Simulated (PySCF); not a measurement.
# C3H9PSi: core binding energies at several levels of theory, part 2 of 4

PySCF 2.14.0. Atoms count from 0. Earlier steps stand in the parts before.

## 5. X-ray photoelectron lines: PBE0, X2C

Job settings and geometry (Å):

```
{"job": {"kind": "xps", "xc": "PBE0"}, "charge": 0, "multiplicity": 1}
C      1.029920    -1.509924    -0.205083
Si     0.153428     0.127354     0.032215
P      1.353515     1.987149     0.393139
C     -1.571409     0.158696     0.732299
C     -1.495791     0.409092    -0.785616
H      1.649200    -1.759508     0.670072
H      0.287880    -2.311042    -0.345294
H      1.682714    -1.481832    -1.090795
H      2.186680     1.403273     1.398685
H      2.294155     1.729589    -0.653326
H     -1.886993     1.003802     1.353884
H     -2.030602    -0.784564     1.050674
H     -1.904519    -0.378358    -1.429662
H     -1.767634     1.412064    -1.132089
```

Level: delta-SCF UKS PBE0, pcX-2 on the ionised atom, pcseg-1 elsewhere, spin-free X2C.

Standard output:

```text
ground state, core basis on atom 0 (C), 154 functions
  cycle   1  E = -751.41125841  |g| = 4.26e-01
  cycle   2  E = -751.38055152  |g| = 5.39e-01
  cycle   3  E = -751.46168170  |g| = 5.70e-02
  cycle   4  E = -751.46250610  |g| = 2.32e-02
  cycle   5  E = -751.46264264  |g| = 4.96e-03
  cycle   6  E = -751.46265123  |g| = 1.07e-03
  cycle   7  E = -751.46265159  |g| = 1.64e-04
  E(ground) = -751.46293626 Eh
hole in C 1s of atom 0
  cycle   1  E = -740.24468324  |g| = 1.51e+00
  cycle   2  E = -739.80941018  |g| = 1.63e+00
  cycle   3  E = -740.76762293  |g| = 2.93e-01
  cycle   4  E = -740.79748907  |g| = 1.53e-01
  cycle   5  E = -740.81181398  |g| = 2.88e-02
  cycle   6  E = -740.81222675  |g| = 9.52e-03
  cycle   7  E = -740.81229073  |g| = 2.01e-03
  cycle   8  E = -740.81229497  |g| = 8.83e-04
  cycle   9  E = -740.81229552  |g| = 4.07e-04
  E(ion) = -740.81251946 Eh   <S^2> = 0.7632   hole on atom = 1.000   binding energy = 289.813 eV
ground state, core basis on atom 1 (Si), 165 functions
  cycle   1  E = -751.53272062  |g| = 2.09e-01
  cycle   2  E = -751.53274396  |g| = 3.11e-02
  cycle   3  E = -751.53273054  |g| = 2.71e-02
  cycle   4  E = -751.53290290  |g| = 4.00e-03
  cycle   5  E = -751.53290591  |g| = 9.49e-04
  cycle   6  E = -751.53290688  |g| = 4.49e-05
  E(ground) = -751.53295117 Eh
hole in Si 1s of atom 1
  cycle   1  E = -682.68386872  |g| = 4.39e+00
  cycle   2  E = -682.82688325  |g| = 2.06e+00
  cycle   3  E = -683.35435324  |g| = 8.19e-01
  cycle   4  E = -683.72972917  |g| = 2.88e-01
  cycle   5  E = -683.77687277  |g| = 9.29e-02
  cycle   6  E = -683.78137694  |g| = 2.34e-02
  cycle   7  E = -683.78167427  |g| = 2.51e-03
  cycle   8  E = -683.78167917  |g| = 7.85e-04
  cycle   9  E = -683.78167991  |g| = 3.74e-04
  E(ion) = -683.78172908 Eh   <S^2> = 0.7523   hole on atom = 1.000   binding energy = 1843.605 eV
hole in Si 2p of atom 1
  cycle   1  E = -747.29387933  |g| = 1.24e+00
  cycle   2  E = -747.13130954  |g| = 1.13e+00
  cycle   3  E = -747.59210407  |g| = 2.69e-01
  cycle   4  E = -747.63600062  |g| = 8.65e-02
  cycle   5  E = -747.63925806  |g| = 4.39e-02
  cycle   6  E = -747.64035782  |g| = 2.77e-03
  cycle   7  E = -747.64036270  |g| = 8.97e-04
  cycle   8  E = -747.64036377  |g| = 4.07e-04
  E(ion) = -747.64039745 Eh   <S^2> = 0.7532   hole on atom = 1.002   binding energy = 105.922 eV
  2p3/2 = 105.696 eV   2p1/2 = 106.312 eV
ground state, core basis on atom 2 (P), 165 functions
  cycle   1  E = -751.55768900  |g| = 2.42e-01
  cycle   2  E = -751.55772993  |g| = 2.80e-02
  cycle   3  E = -751.55766601  |g| = 2.65e-02
  cycle   4  E = -751.55784746  |g| = 6.50e-03
  cycle   5  E = -751.55785848  |g| = 8.48e-04
  cycle   6  E = -751.55786001  |g| = 1.13e-04
  E(ground) = -751.55797951 Eh
hole in P 1s of atom 2
  cycle   1  E = -671.49995718  |g| = 4.76e+00
  cycle   2  E = -671.35867837  |g| = 2.18e+00
  cycle   3  E = -671.90468678  |g| = 1.05e+00
  cycle   4  E = -672.60100213  |g| = 2.80e-01
  cycle   5  E = -672.64001288  |g| = 1.22e-01
  cycle   6  E = -672.64717988  |g| = 3.11e-02
  cycle   7  E = -672.64774860  |g| = 1.21e-02
  cycle   8  E = -672.64783416  |g| = 1.93e-03
  cycle   9  E = -672.64783649  |g| = 6.68e-04
  cycle  10  E = -672.64783673  |g| = 1.86e-04
  E(ion) = -672.64805152 Eh   <S^2> = 0.7518   hole on atom = 1.000   binding energy = 2147.249 eV
hole in P 2p of atom 2
  cycle   1  E = -746.17468786  |g| = 1.36e+00
  cycle   2  E = -745.99342324  |g| = 1.17e+00
  cycle   3  E = -746.48666946  |g| = 3.31e-01
  cycle   4  E = -746.55284700  |g| = 1.19e-01
  cycle   5  E = -746.55955075  |g| = 4.61e-02
  cycle   6  E = -746.56070994  |g| = 1.17e-02
  cycle   7  E = -746.56079417  |g| = 2.10e-03
  cycle   8  E = -746.56079722  |g| = 6.92e-04
  cycle   9  E = -746.56079990  |g| = 2.51e-04
  E(ion) = -746.56100850 Eh   <S^2> = 0.7528   hole on atom = 1.002   binding energy = 135.975 eV
  2p3/2 = 135.735 eV   2p1/2 = 136.617 eV
ground state, core basis on atom 3 (C), 154 functions
  cycle   1  E = -751.46518936  |g| = 5.89e-02
  cycle   2  E = -751.46514350  |g| = 2.20e-02
  cycle   3  E = -751.46512952  |g| = 2.30e-02
  cycle   4  E = -751.46527555  |g| = 1.52e-03
  cycle   5  E = -751.46527707  |g| = 3.22e-04
  E(ground) = -751.46507354 Eh
hole in C 1s of atom 3
  cycle   1  E = -740.25306607  |g| = 1.52e+00
  cycle   2  E = -739.73973657  |g| = 1.72e+00
  cycle   3  E = -740.80409141  |g| = 2.61e-01
  cycle   4  E = -740.83206217  |g| = 6.11e-02
  cycle   5  E = -740.83383005  |g| = 2.11e-02
  cycle   6  E = -740.83407016  |g| = 3.89e-03
  cycle   7  E = -740.83408228  |g| = 1.76e-03
  cycle   8  E = -740.83408676  |g| = 7.44e-04
  cycle   9  E = -740.83408613  |g| = 2.59e-04
  E(ion) = -740.83387798 Eh   <S^2> = 0.7652   hole on atom = 1.000   binding energy = 289.290 eV
```

Run time: 88 s. Hardware: 1 thread of Arm Neoverse N1, shared host; peak memory 0.72 GiB.

The holes in one table. −ε is the ground-state orbital energy:

```csv
hole,stands for,environment,ΔSCF (eV; 2p as the shell's mean),−ε (eV),⟨S²⟩
C1s on C0,C0,methyl carbon bonded to Si,289.81,278.3,0.763
Si1s on Si1,Si1,"silicon bonded to 3 C, P, in a 3-membered ring",1843.60,1806.4,0.752
Si2p on Si1,Si1,"silicon bonded to 3 C, P, in a 3-membered ring",105.90,99.3,0.753
P1s on P2,P2,"phosphorus bonded to Si, 2 H",2147.25,2106.3,0.752
P2p on P2,P2,"phosphorus bonded to Si, 2 H",136.03,128.8,0.753
C1s on C3,"C3, C4",three-membered-ring carbon,289.29,278.1,0.765
```

Each hole run stands for the others of its class of like atoms.

With the spin-orbit splitting: Si1 2p3/2 105.70, 2p1/2 106.31 eV; P2 2p3/2 135.74, 2p1/2 136.62 eV. The table gives each 2p level as the mean over the whole 2p shell (two parts 2p3/2, one part 2p1/2), which differs a little from the single hole in the log.

## 6. Core-electron binding energies: PBE, X2C

The job, as its differences from that of step 5:

```diff
@@ -1,2 +1,2 @@
-{"job": {"kind": "xps", "xc": "PBE0"}, "charge": 0, "multiplicity": 1}
+{"job": {"kind": "xps", "xc": "PBE"}, "charge": 0, "multiplicity": 1}
 C      1.029920    -1.509924    -0.205083
```

With the program's defaults for keys left out, this is: delta-SCF UKS PBE, pcX-2 on the ionised atom, pcseg-1 elsewhere, spin-free X2C.

Standard output:

```text
ground state, core basis on atom 0 (C), 154 functions
  cycle   1  E = -751.27642157  |g| = 6.27e-01
  cycle   2  E = -751.01531925  |g| = 1.11e+00
  cycle   3  E = -751.38056886  |g| = 1.52e-01
  cycle   4  E = -751.38761105  |g| = 4.84e-02
  cycle   5  E = -751.38812910  |g| = 1.76e-02
  cycle   6  E = -751.38822900  |g| = 3.58e-03
  cycle   7  E = -751.38823682  |g| = 9.49e-04
  cycle   8  E = -751.38823685  |g| = 2.23e-04
  E(ground) = -751.38859419 Eh
hole in C 1s of atom 0
  cycle   1  E = -740.18261881  |g| = 1.52e+00
  cycle   2  E = -738.98076451  |g| = 2.10e+00
  cycle   3  E = -740.62290037  |g| = 4.57e-01
  cycle   4  E = -740.65385171  |g| = 3.82e-01
  cycle   5  E = -740.74831785  |g| = 7.93e-02
  cycle   6  E = -740.75106592  |g| = 3.81e-02
  cycle   7  E = -740.75207407  |g| = 5.18e-03
  cycle   8  E = -740.75209382  |g| = 1.98e-03
  cycle   9  E = -740.75209621  |g| = 3.33e-04
  E(ion) = -740.75238386 Eh   <S^2> = 0.7608   hole on atom = 1.000   binding energy = 289.426 eV
ground state, core basis on atom 1 (Si), 165 functions
  cycle   1  E = -751.45861490  |g| = 2.67e-01
  cycle   2  E = -751.45848463  |g| = 4.96e-02
  cycle   3  E = -751.45806708  |g| = 5.58e-02
  cycle   4  E = -751.45884243  |g| = 1.26e-02
  cycle   5  E = -751.45888676  |g| = 3.62e-03
  cycle   6  E = -751.45888966  |g| = 2.90e-04
  E(ground) = -751.45894871 Eh
hole in Si 1s of atom 1
  cycle   1  E = -682.64359421  |g| = 4.42e+00
  cycle   2  E = -682.01087497  |g| = 2.59e+00
  cycle   3  E = -682.56935500  |g| = 1.27e+00
  cycle   4  E = -683.55423492  |g| = 5.52e-01
  cycle   5  E = -683.70701365  |g| = 2.72e-01
  cycle   6  E = -683.74493603  |g| = 8.95e-02
  cycle   7  E = -683.74924273  |g| = 1.76e-02
  cycle   8  E = -683.74948460  |g| = 6.33e-03
  cycle   9  E = -683.74950787  |g| = 2.19e-03
  cycle  10  E = -683.74951044  |g| = 3.12e-04
  E(ion) = -683.74957681 Eh   <S^2> = 0.7517   hole on atom = 1.000   binding energy = 1842.466 eV
hole in Si 2p of atom 1
  cycle   1  E = -747.22955421  |g| = 1.25e+00
  cycle   2  E = -746.56764176  |g| = 1.54e+00
  cycle   3  E = -747.44103578  |g| = 4.42e-01
  cycle   4  E = -747.55570506  |g| = 1.93e-01
  cycle   5  E = -747.57066682  |g| = 1.13e-01
  cycle   6  E = -747.57823968  |g| = 1.11e-02
  cycle   7  E = -747.57832519  |g| = 3.74e-03
  cycle   8  E = -747.57833311  |g| = 1.75e-03
  cycle   9  E = -747.57833489  |g| = 2.93e-04
  E(ion) = -747.57837857 Eh   <S^2> = 0.7520   hole on atom = 1.002   binding energy = 105.596 eV
  2p3/2 = 105.362 eV   2p1/2 = 105.985 eV
ground state, core basis on atom 2 (P), 165 functions
  cycle   1  E = -751.48365786  |g| = 3.10e-01
  cycle   2  E = -751.48334808  |g| = 5.44e-02
  cycle   3  E = -751.48193147  |g| = 8.15e-02
  cycle   4  E = -751.48394422  |g| = 1.72e-02
  cycle   5  E = -751.48401437  |g| = 4.05e-03
  cycle   6  E = -751.48402146  |g| = 5.34e-04
  cycle   7  E = -751.48402091  |g| = 9.50e-05
  E(ground) = -751.48416575 Eh
hole in P 1s of atom 2
  cycle   1  E = -671.46453590  |g| = 4.79e+00
  cycle   2  E = -669.55992562  |g| = 2.85e+00
  cycle   3  E = -663.00924806  |g| = 2.92e+00
  cycle   4  E = -672.54524501  |g| = 3.68e-01
  cycle   5  E = -672.52321001  |g| = 4.19e-01
  cycle   6  E = -672.61817690  |g| = 6.89e-02
  cycle   7  E = -672.62092547  |g| = 2.25e-02
  cycle   8  E = -672.62121261  |g| = 5.07e-03
  cycle   9  E = -672.62122625  |g| = 1.06e-03
  cycle  10  E = -672.62122656  |g| = 4.07e-04
  E(ion) = -672.62150706 Eh   <S^2> = 0.7514   hole on atom = 1.000   binding energy = 2145.962 eV
hole in P 2p of atom 2
  cycle   1  E = -746.11270337  |g| = 1.37e+00
  cycle   2  E = -744.51846670  |g| = 1.79e+00
  cycle   3  E = -746.05471735  |g| = 7.82e-01
  cycle   4  E = -746.48616178  |g| = 1.61e-01
  cycle   5  E = -746.49104962  |g| = 1.35e-01
  cycle   6  E = -746.49992808  |g| = 5.16e-02
  cycle   7  E = -746.50174427  |g| = 8.81e-03
  cycle   8  E = -746.50179751  |g| = 2.36e-03
  cycle   9  E = -746.50179812  |g| = 9.23e-04
  cycle  10  E = -746.50179903  |g| = 1.59e-04
  E(ion) = -746.50207314 Eh   <S^2> = 0.7517   hole on atom = 1.002   binding energy = 135.570 eV
  2p3/2 = 135.338 eV   2p1/2 = 136.229 eV
ground state, core basis on atom 3 (C), 154 functions
  cycle   1  E = -751.39040742  |g| = 7.38e-02
  cycle   2  E = -751.39007520  |g| = 4.02e-02
  cycle   3  E = -751.38985195  |g| = 4.89e-02
  cycle   4  E = -751.39054343  |g| = 5.93e-03
  cycle   5  E = -751.39055396  |g| = 9.23e-04
  cycle   6  E = -751.39055399  |g| = 2.41e-04
  E(ground) = -751.39030217 Eh
hole in C 1s of atom 3
  cycle   1  E = -740.19007753  |g| = 1.53e+00
  cycle   2  E = -738.89708857  |g| = 2.20e+00
  cycle   3  E = -740.70717670  |g| = 3.60e-01
  cycle   4  E = -740.75598695  |g| = 1.59e-01
  cycle   5  E = -740.76998930  |g| = 5.32e-02
  cycle   6  E = -740.77159614  |g| = 7.98e-03
  cycle   7  E = -740.77162784  |g| = 3.56e-03
  cycle   8  E = -740.77163787  |g| = 1.24e-03
  cycle   9  E = -740.77163814  |g| = 4.38e-04
  E(ion) = -740.77137984 Eh   <S^2> = 0.7621   hole on atom = 1.000   binding energy = 288.956 eV
```

Wall time 46 s (1 thread of Arm Neoverse N1, shared host); peak memory 0.61 GiB.

The holes in one table. −ε is the ground-state orbital energy:

```
       hole  stands for                                     environment  ΔSCF (eV; 2p as the shell's mean)  −ε (eV)   ⟨S²⟩
  C1s on C0          C0                      methyl carbon bonded to Si                             289.43    269.0  0.761
Si1s on Si1         Si1  silicon bonded to 3 C, P, in a 3-membered ring                            1842.47   1783.2  0.752
Si2p on Si1         Si1  silicon bonded to 3 C, P, in a 3-membered ring                             105.57     93.8  0.752
  P1s on P2          P2                    phosphorus bonded to Si, 2 H                            2145.96   2081.3  0.751
  P2p on P2          P2                    phosphorus bonded to Si, 2 H                             135.64    122.7  0.752
  C1s on C3      C3, C4                      three-membered-ring carbon                             288.96    268.9  0.762
```

Each hole run stands for the others of its class of like atoms.

With the spin-orbit splitting: Si1 2p3/2 105.36, 2p1/2 105.99 eV; P2 2p3/2 135.34, 2p1/2 136.23 eV. The table gives each 2p level as the mean over the whole 2p shell (two parts 2p3/2, one part 2p1/2), which differs a little from the single hole in the log.

## 7. Core-electron binding energies: HF, X2C

The job, as its differences from that of step 6:

```diff
@@ -1,2 +1,2 @@
-{"job": {"kind": "xps", "xc": "PBE"}, "charge": 0, "multiplicity": 1}
+{"job": {"kind": "xps", "xc": "HF"}, "charge": 0, "multiplicity": 1}
 C      1.029920    -1.509924    -0.205083
```

Level: delta-SCF UKS HF, pcX-2 on the ionised atom, pcseg-1 elsewhere, spin-free X2C.

Standard output:

```text
ground state, core basis on atom 0 (C), 154 functions
  cycle   1  E = -749.70211560  |g| = 3.38e-01
  cycle   2  E = -749.75235724  |g| = 9.54e-02
  cycle   3  E = -749.75685949  |g| = 2.97e-02
  cycle   4  E = -749.75723708  |g| = 6.50e-03
  cycle   5  E = -749.75726290  |g| = 1.95e-03
  cycle   6  E = -749.75726608  |g| = 5.59e-04
  cycle   7  E = -749.75726631  |g| = 2.01e-04
  E(ground) = -749.75726631 Eh
hole in C 1s of atom 0
  cycle   1  E = -738.52923924  |g| = 1.49e+00
  cycle   2  E = -738.88691763  |g| = 7.75e-01
  cycle   3  E = -739.08854767  |g| = 1.03e-01
  cycle   4  E = -739.09326845  |g| = 2.32e-02
  cycle   5  E = -739.09380906  |g| = 1.49e-02
  cycle   6  E = -739.09419879  |g| = 7.59e-03
  cycle   7  E = -739.09434179  |g| = 2.35e-03
  cycle   8  E = -739.09435442  |g| = 7.39e-04
  cycle   9  E = -739.09435541  |g| = 2.64e-04
  E(ion) = -739.09435541 Eh   <S^2> = 0.7851   hole on atom = 1.000   binding energy = 290.153 eV
ground state, core basis on atom 1 (Si), 165 functions
  cycle   1  E = -749.82934750  |g| = 7.38e-02
  cycle   2  E = -749.82957260  |g| = 7.90e-03
  cycle   3  E = -749.82958510  |g| = 2.88e-03
  cycle   4  E = -749.82958745  |g| = 6.56e-04
  cycle   5  E = -749.82958771  |g| = 2.33e-04
  E(ground) = -749.82958771 Eh
hole in Si 1s of atom 1
  cycle   1  E = -680.89656076  |g| = 4.32e+00
  cycle   2  E = -681.80307042  |g| = 1.08e+00
  cycle   3  E = -681.95907605  |g| = 1.55e-01
  cycle   4  E = -681.97031630  |g| = 4.30e-02
  cycle   5  E = -681.97139753  |g| = 7.84e-03
  cycle   6  E = -681.97149036  |g| = 4.47e-03
  cycle   7  E = -681.97152318  |g| = 2.46e-03
  cycle   8  E = -681.97154739  |g| = 1.51e-03
  cycle   9  E = -681.97156165  |g| = 6.37e-04
  cycle  10  E = -681.97156399  |g| = 2.39e-04
  E(ion) = -681.97156399 Eh   <S^2> = 0.7582   hole on atom = 1.000   binding energy = 1846.511 eV
hole in Si 2p of atom 1
  cycle   1  E = -745.60744273  |g| = 1.22e+00
  cycle   2  E = -745.87582114  |g| = 4.88e-01
  cycle   3  E = -745.94593047  |g| = 5.56e-02
  cycle   4  E = -745.94798971  |g| = 2.02e-02
  cycle   5  E = -745.94834691  |g| = 6.82e-03
  cycle   6  E = -745.94842704  |g| = 4.01e-03
  cycle   7  E = -745.94845901  |g| = 1.98e-03
  cycle   8  E = -745.94847326  |g| = 9.79e-04
  cycle   9  E = -745.94847756  |g| = 5.07e-04
  cycle  10  E = -745.94847882  |g| = 2.82e-04
  E(ion) = -745.94847882 Eh   <S^2> = 0.7606   hole on atom = 1.002   binding energy = 105.610 eV
  2p3/2 = 105.429 eV   2p1/2 = 106.023 eV
ground state, core basis on atom 2 (P), 165 functions
  cycle   1  E = -749.85312514  |g| = 8.40e-02
  cycle   2  E = -749.85330210  |g| = 7.19e-03
  cycle   3  E = -749.85331199  |g| = 2.16e-03
  cycle   4  E = -749.85331347  |g| = 7.51e-04
  cycle   5  E = -749.85331380  |g| = 2.63e-04
  E(ground) = -749.85331380 Eh
hole in P 1s of atom 2
  cycle   1  E = -669.69489491  |g| = 4.68e+00
  cycle   2  E = -670.68634116  |g| = 1.08e+00
  cycle   3  E = -670.81243385  |g| = 1.11e-01
  cycle   4  E = -670.81620852  |g| = 2.39e-02
  cycle   5  E = -670.81651459  |g| = 6.37e-03
  cycle   6  E = -670.81656025  |g| = 3.11e-03
  cycle   7  E = -670.81657768  |g| = 1.76e-03
  cycle   8  E = -670.81658664  |g| = 9.45e-04
  cycle   9  E = -670.81658958  |g| = 4.26e-04
  E(ion) = -670.81658958 Eh   <S^2> = 0.7550   hole on atom = 1.000   binding energy = 2150.699 eV
hole in P 2p of atom 2
  cycle   1  E = -744.47961787  |g| = 1.34e+00
  cycle   2  E = -744.81013565  |g| = 4.77e-01
  cycle   3  E = -744.85648949  |g| = 3.41e-02
  cycle   4  E = -744.85722337  |g| = 1.54e-02
  cycle   5  E = -744.85740398  |g| = 5.92e-03
  cycle   6  E = -744.85746224  |g| = 2.93e-03
  cycle   7  E = -744.85748010  |g| = 1.67e-03
  cycle   8  E = -744.85748664  |g| = 1.20e-03
  cycle   9  E = -744.85748784  |g| = 6.41e-04
  cycle  10  E = -744.85748862  |g| = 2.50e-04
  E(ion) = -744.85748862 Eh   <S^2> = 0.7605   hole on atom = 1.002   binding energy = 135.943 eV
  2p3/2 = 135.669 eV   2p1/2 = 136.522 eV
ground state, core basis on atom 3 (C), 154 functions
  cycle   1  E = -749.76048388  |g| = 3.08e-02
  cycle   2  E = -749.76062218  |g| = 5.92e-03
  cycle   3  E = -749.76063278  |g| = 2.88e-03
  cycle   4  E = -749.76063540  |g| = 5.60e-04
  cycle   5  E = -749.76063565  |g| = 1.37e-04
  E(ground) = -749.76063565 Eh
hole in C 1s of atom 3
  cycle   1  E = -738.54266530  |g| = 1.50e+00
  cycle   2  E = -738.87185242  |g| = 8.55e-01
  cycle   3  E = -739.11846845  |g| = 1.11e-01
  cycle   4  E = -739.12416908  |g| = 2.28e-02
  cycle   5  E = -739.12488633  |g| = 1.42e-02
  cycle   6  E = -739.12530112  |g| = 7.62e-03
  cycle   7  E = -739.12545438  |g| = 2.69e-03
  cycle   8  E = -739.12547340  |g| = 6.93e-04
  cycle   9  E = -739.12547441  |g| = 2.40e-04
  E(ion) = -739.12547441 Eh   <S^2> = 0.7931   hole on atom = 1.000   binding energy = 289.397 eV
```

Run time: 53 s. Hardware: 1 thread of Arm Neoverse N1, shared host; peak memory 0.73 GiB.

The holes in one table. −ε is the ground-state orbital energy:

```csv
hole,stands for,environment,ΔSCF (eV; 2p as the shell's mean),−ε (eV),⟨S²⟩
C1s on C0,C0,methyl carbon bonded to Si,290.15,305.5,0.785
Si1s on Si1,Si1,"silicon bonded to 3 C, P, in a 3-membered ring",1846.51,1875.8,0.758
Si2p on Si1,Si1,"silicon bonded to 3 C, P, in a 3-membered ring",105.63,114.9,0.761
P1s on P2,P2,"phosphorus bonded to Si, 2 H",2150.70,2181.2,0.755
P2p on P2,P2,"phosphorus bonded to Si, 2 H",135.95,146.2,0.760
C1s on C3,"C3, C4",three-membered-ring carbon,289.40,305.3,0.793
```

Each hole run stands for the others of its class of like atoms.

With the spin-orbit splitting: Si1 2p3/2 105.43, 2p1/2 106.02 eV; P2 2p3/2 135.67, 2p1/2 136.52 eV. The table gives each 2p level as the mean over the whole 2p shell (two parts 2p3/2, one part 2p1/2), which differs a little from the single hole in the log.

[end of part 2 of 4]
